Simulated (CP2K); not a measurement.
# PM6 run of InH3SO (SMILES [OH][InH][SH])

What is the energy difference between two shapes of InH3SO at PM6? 

Program for the calculation: CP2K 2026.2.

### 1 The molecule

The species is InH3SO (6 atoms), meant as a singlet with charge 0. SMILES: `[OH][InH][SH]`. The shape comes from GFN2-xTB, which is rough for such elements, and wasn't checked as a minimum. This is one conformer, not always the lowest.

Bond lengths: O1–In2 1.938 Å, In2–S3 2.391 Å, O1–H4 0.956 Å, In2–H5 1.717 Å, S3–H6 1.332 Å. Angles: O1–In2–S3 110.1°, O1–In2–H5 119.6°, S3–In2–H5 130.3°, In2–O1–H4 122.1°, In2–S3–H6 94.7°.

### 2 Energy and gradient at PM6

Input file run.py:

```python
import numpy as np
from ase import Atoms
from ase.calculators.cp2k import CP2K

atoms = Atoms(['O', 'In', 'S', 'H', 'H', 'H'],
              positions=[(-0.893090, -1.633530, 0.007240),
                         (-0.058240, 0.087820, -0.305160),
                         (1.070350, 0.822270, 1.670190),
                         (-1.401240, -2.082050, -0.666990),
                         (-0.207180, 0.836890, -1.842660),
                         (1.489410, 1.968600, 1.137380)])
atoms.set_cell([14.9, 16.1, 15.5])
atoms.center()
template = """
&FORCE_EVAL
  METHOD QUICKSTEP
  &DFT
    CHARGE 0
    MULTIPLICITY 1
    # Quickstep
    &QS
      METHOD PM6
      EPS_DEFAULT 1.0E-10
      &SE
        &COULOMB
          CUTOFF [angstrom] 50
          RC_RANGE [angstrom] 0
        &END COULOMB
        &EXCHANGE
          CUTOFF [angstrom] 50
          RC_RANGE [angstrom] 0
        &END EXCHANGE
      &END SE
    &END QS
    # cluster boundary conditions
    &POISSON
      PERIODIC NONE
      POISSON_SOLVER ANALYTIC
    &END POISSON
    &SCF
      SCF_GUESS ATOMIC
      EPS_SCF 1.0E-07
      MAX_SCF 100
      ADDED_MOS 4
      &DIAGONALIZATION
        ALGORITHM STANDARD
      &END DIAGONALIZATION
      &MIXING
        METHOD DIRECT_P_MIXING
        ALPHA 0.4
      &END MIXING
    &END SCF
    # extra output
    &PRINT
      &MOMENTS
        PERIODIC F
        REFERENCE COM
        MAX_MOMENT 1
      &END MOMENTS
      &MO ON
        ENERGIES T
        OCCUPATION_NUMBERS T
        NDIGITS 6
        &EACH
          QS_SCF 0
        &END EACH
        ADD_LAST NUMERIC
      &END MO
      &HIRSHFELD OFF
      &END HIRSHFELD
    &END PRINT
  &END DFT
  &SUBSYS
  &END SUBSYS
&END FORCE_EVAL
"""
cp2k = CP2K(command="cp2k.psmp -s", label="gas", inp=template, basis_set=None, basis_set_file=None, potential_file=None, pseudo_potential=None, xc=None, cutoff=None, max_scf=None, charge=None, uks=False,
            force_eval_method=None, print_level="LOW", poisson_solver=None, stress_tensor=False)
atoms.calc = cp2k
print("E / eV:", round(atoms.get_potential_energy(), 6))
forces = atoms.get_forces()
print(np.array2string(forces, precision=5, suppress_small=True))
print("largest force / (eV/A): %.4f" % np.linalg.norm(forces, axis=1).max())
```

Started as:

```
OMP_NUM_THREADS=1 python run.py
```

What it wrote:

```text
E / eV: -560.440471
[[-1.82733 -3.40592  0.17435]
 [ 1.28413  0.95651  2.06933]
 [ 0.20991 -0.15754  0.79657]
 [ 0.40818  0.39976  0.47615]
 [-0.27528  1.74473 -3.38124]
 [ 0.20039  0.46246 -0.13516]]
largest force / (eV/A): 3.8691
```

gas.out, cut to the lines that bear on the results:

```text
CP2K| version string:                                       CP2K version 2026.2
[...]
 GLOBAL| Method name                                                        CP2K
[...]
 GLOBAL| Run type                                                   ENERGY_FORCE
[...]
 *** WARNING in qs_kind_types.F:2264 :: Information provided in the input ***
 *** file regarding BASIS for KIND <O> will be ignored!                   ***
 *** WARNING in qs_kind_types.F:2264 :: Information provided in the input ***
 *** file regarding BASIS for KIND <In> will be ignored!                  ***
 *** WARNING in qs_kind_types.F:2264 :: Information provided in the input ***
 *** file regarding BASIS for KIND <S> will be ignored!                   ***
 *** WARNING in qs_kind_types.F:2264 :: Information provided in the input ***
 *** file regarding BASIS for KIND <H> will be ignored!                   ***
[...]
                             - Atoms:                                          6
[...]
                             - Spherical basis functions:                     20
[...]
 Number of electrons:                                                         18
[...]
     1 P_Mix/Diag. 0.40E+00    0.0     0.79766086       -17.3345921377 -1.73E+01
[...]
    25 DIIS/Diag.  0.17E-06    0.0     0.00000009       -20.5958092252 -1.39E-13
  *** SCF run converged in    25 steps ***
  Core-core repulsion energy [eV]:                            607.84446033886525
  Core Hamiltonian energy [eV]:                              -918.26974427718119
  Two-electron integral energy [eV]:                         -500.03037345079923
  Electronic energy [eV]:                                   -1168.28493100258083
  Total energy [eV]:                                         -560.44047066371559
  Atomic reference energy [eV]:                               559.97285225995881
  Heat of formation [kcal/mol]:                               -10.78353742128794
[...]
 SE_DIPOLE| Moment [Debye]          0.41343032      -1.99704120       4.03691184
 SE_DIPOLE| Derivative [a.u.]       0.00000000       0.00000000       0.00000000
 ENERGY| Total FORCE_EVAL ( QS ) energy [hartree]            -20.595809225214527
[...]
```

Wall time 0.66 s (1 thread of Arm Neoverse V2, shared host).

### 3 The distorted shape

Input file calc.py:

```python
import numpy as np
from ase import Atoms
from ase.calculators.cp2k import CP2K

atoms = Atoms(['O', 'In', 'S', 'H', 'H', 'H'],
              positions=[(-0.881749, -1.622438, 0.012563),
                         (-0.048052, 0.123771, -0.293935),
                         (1.077518, 0.834079, 1.682541),
                         (-1.404959, -2.103559, -0.653689),
                         (-0.178404, 0.861259, -1.849450),
                         (1.505269, 1.946379, 1.116093)])
atoms.set_cell([14.9, 16.0, 15.5])
atoms.center()
cp2k_input = """
&FORCE_EVAL
  METHOD QUICKSTEP
  &DFT
    &QS
      METHOD PM6
      EPS_DEFAULT 1.0E-10
      &SE
        &COULOMB
          CUTOFF [angstrom] 50
          RC_RANGE [angstrom] 0
        &END COULOMB
        &EXCHANGE
          CUTOFF [angstrom] 50
          RC_RANGE [angstrom] 0
        &END EXCHANGE
      &END SE
    &END QS
    &POISSON
      PERIODIC NONE
      POISSON_SOLVER ANALYTIC
    &END POISSON
    &SCF
      SCF_GUESS ATOMIC
      EPS_SCF 1.0E-07
      MAX_SCF 100
      ADDED_MOS 4
      &DIAGONALIZATION
        ALGORITHM STANDARD
      &END DIAGONALIZATION
      &MIXING
        METHOD DIRECT_P_MIXING
        ALPHA 0.4
      &END MIXING
    &END SCF
    &PRINT
      &MOMENTS
        PERIODIC F
        REFERENCE COM
        MAX_MOMENT 1
      &END MOMENTS
      &MO ON
        ENERGIES T
        OCCUPATION_NUMBERS T
        NDIGITS 6
        &EACH
          QS_SCF 0
        &END EACH
        ADD_LAST NUMERIC
      &END MO
      &HIRSHFELD OFF
      &END HIRSHFELD
    &END PRINT
  &END DFT
  &SUBSYS
  &END SUBSYS
&END FORCE_EVAL
"""
calc = CP2K(command="cp2k.psmp -s", label="job", inp=cp2k_input, basis_set=None, basis_set_file=None, potential_file=None, pseudo_potential=None, xc=None, cutoff=None, max_scf=None, charge=None, uks=False,
            force_eval_method=None, print_level="LOW", poisson_solver=None, stress_tensor=False)
atoms.calc = calc
print("E / eV:", round(atoms.get_potential_energy(), 6))
forces = atoms.get_forces()
print(np.array2string(forces, precision=5, suppress_small=True))
print("largest force / (eV/A): %.4f" % np.linalg.norm(forces, axis=1).max())
```

Started as:

```
OMP_NUM_THREADS=1 python calc.py
```

What it wrote:

```text
E / eV: -560.488878
[[-1.67824 -2.96207 -0.08262]
 [ 0.68878  0.19303  1.67501]
 [ 0.14597 -0.38075  1.03269]
 [ 0.68928  0.78071  0.6616 ]
 [-0.21405  1.57343 -3.05887]
 [ 0.36827  0.79565 -0.22781]]
largest force / (eV/A): 3.4465
```

job.out, cut to the lines that bear on the results:

```text
CP2K| version string:                                       CP2K version 2026.2
[...]
 GLOBAL| Method name                                                        CP2K
[...]
 GLOBAL| Run type                                                   ENERGY_FORCE
[...]
 *** WARNING in qs_kind_types.F:2264 :: Information provided in the input ***
 *** file regarding BASIS for KIND <O> will be ignored!                   ***
 *** WARNING in qs_kind_types.F:2264 :: Information provided in the input ***
 *** file regarding BASIS for KIND <In> will be ignored!                  ***
 *** WARNING in qs_kind_types.F:2264 :: Information provided in the input ***
 *** file regarding BASIS for KIND <S> will be ignored!                   ***
 *** WARNING in qs_kind_types.F:2264 :: Information provided in the input ***
 *** file regarding BASIS for KIND <H> will be ignored!                   ***
[...]
                             - Atoms:                                          6
[...]
                             - Spherical basis functions:                     20
[...]
 Number of electrons:                                                         18
[...]
     1 P_Mix/Diag. 0.40E+00    0.0     0.78286872       -17.3565451150 -1.74E+01
[...]
    32 DIIS/Diag.  0.96E-07    0.0     0.00000009       -20.5975881736 -4.97E-14
  *** SCF run converged in    32 steps ***
  Core-core repulsion energy [eV]:                            606.05857685483159
  Core Hamiltonian energy [eV]:                              -918.36351777334562
  Two-electron integral energy [eV]:                         -496.36787478754803
  Electronic energy [eV]:                                   -1166.54745516711955
  Total energy [eV]:                                         -560.48887831228808
  Atomic reference energy [eV]:                               559.97285225995881
  Heat of formation [kcal/mol]:                               -11.89984440506798
[...]
 SE_DIPOLE| Moment [Debye]          0.40968216      -2.04341399       3.99262167
 SE_DIPOLE| Derivative [a.u.]       0.00000000       0.00000000       0.00000000
 ENERGY| Total FORCE_EVAL ( QS ) energy [hartree]            -20.597588173643906
[...]
```

It took 0.66 s on 1 thread of Arm Neoverse V2, shared host.

### 4 Results

At PM6:

| quantity | value |
| --- | --- |
| first shape: total energy | -20.59581 Eh |
| first shape: dipole moment | 4.52 D |
| first shape: HOMO energy | -9.48 eV |
| first shape: LUMO energy | -0.39 eV |
| first shape: HOMO–LUMO gap | 9.09 eV |
| first shape: heat of formation | -10.8 kcal/mol |
| distorted shape: total energy | -20.59759 Eh |
| distorted shape: dipole moment | 4.50 D |
| distorted shape: HOMO energy | -9.50 eV |
| distorted shape: LUMO energy | -0.40 eV |
| distorted shape: HOMO–LUMO gap | 9.10 eV |
| distorted shape: heat of formation | -11.9 kcal/mol |
| energy change with the atoms displaced | -0.048 eV |

With the atoms displaced the energy falls by 0.05 eV (4.7 kJ/mol). The first shape isn't relaxed at this level, so the change isn't measured from a minimum.
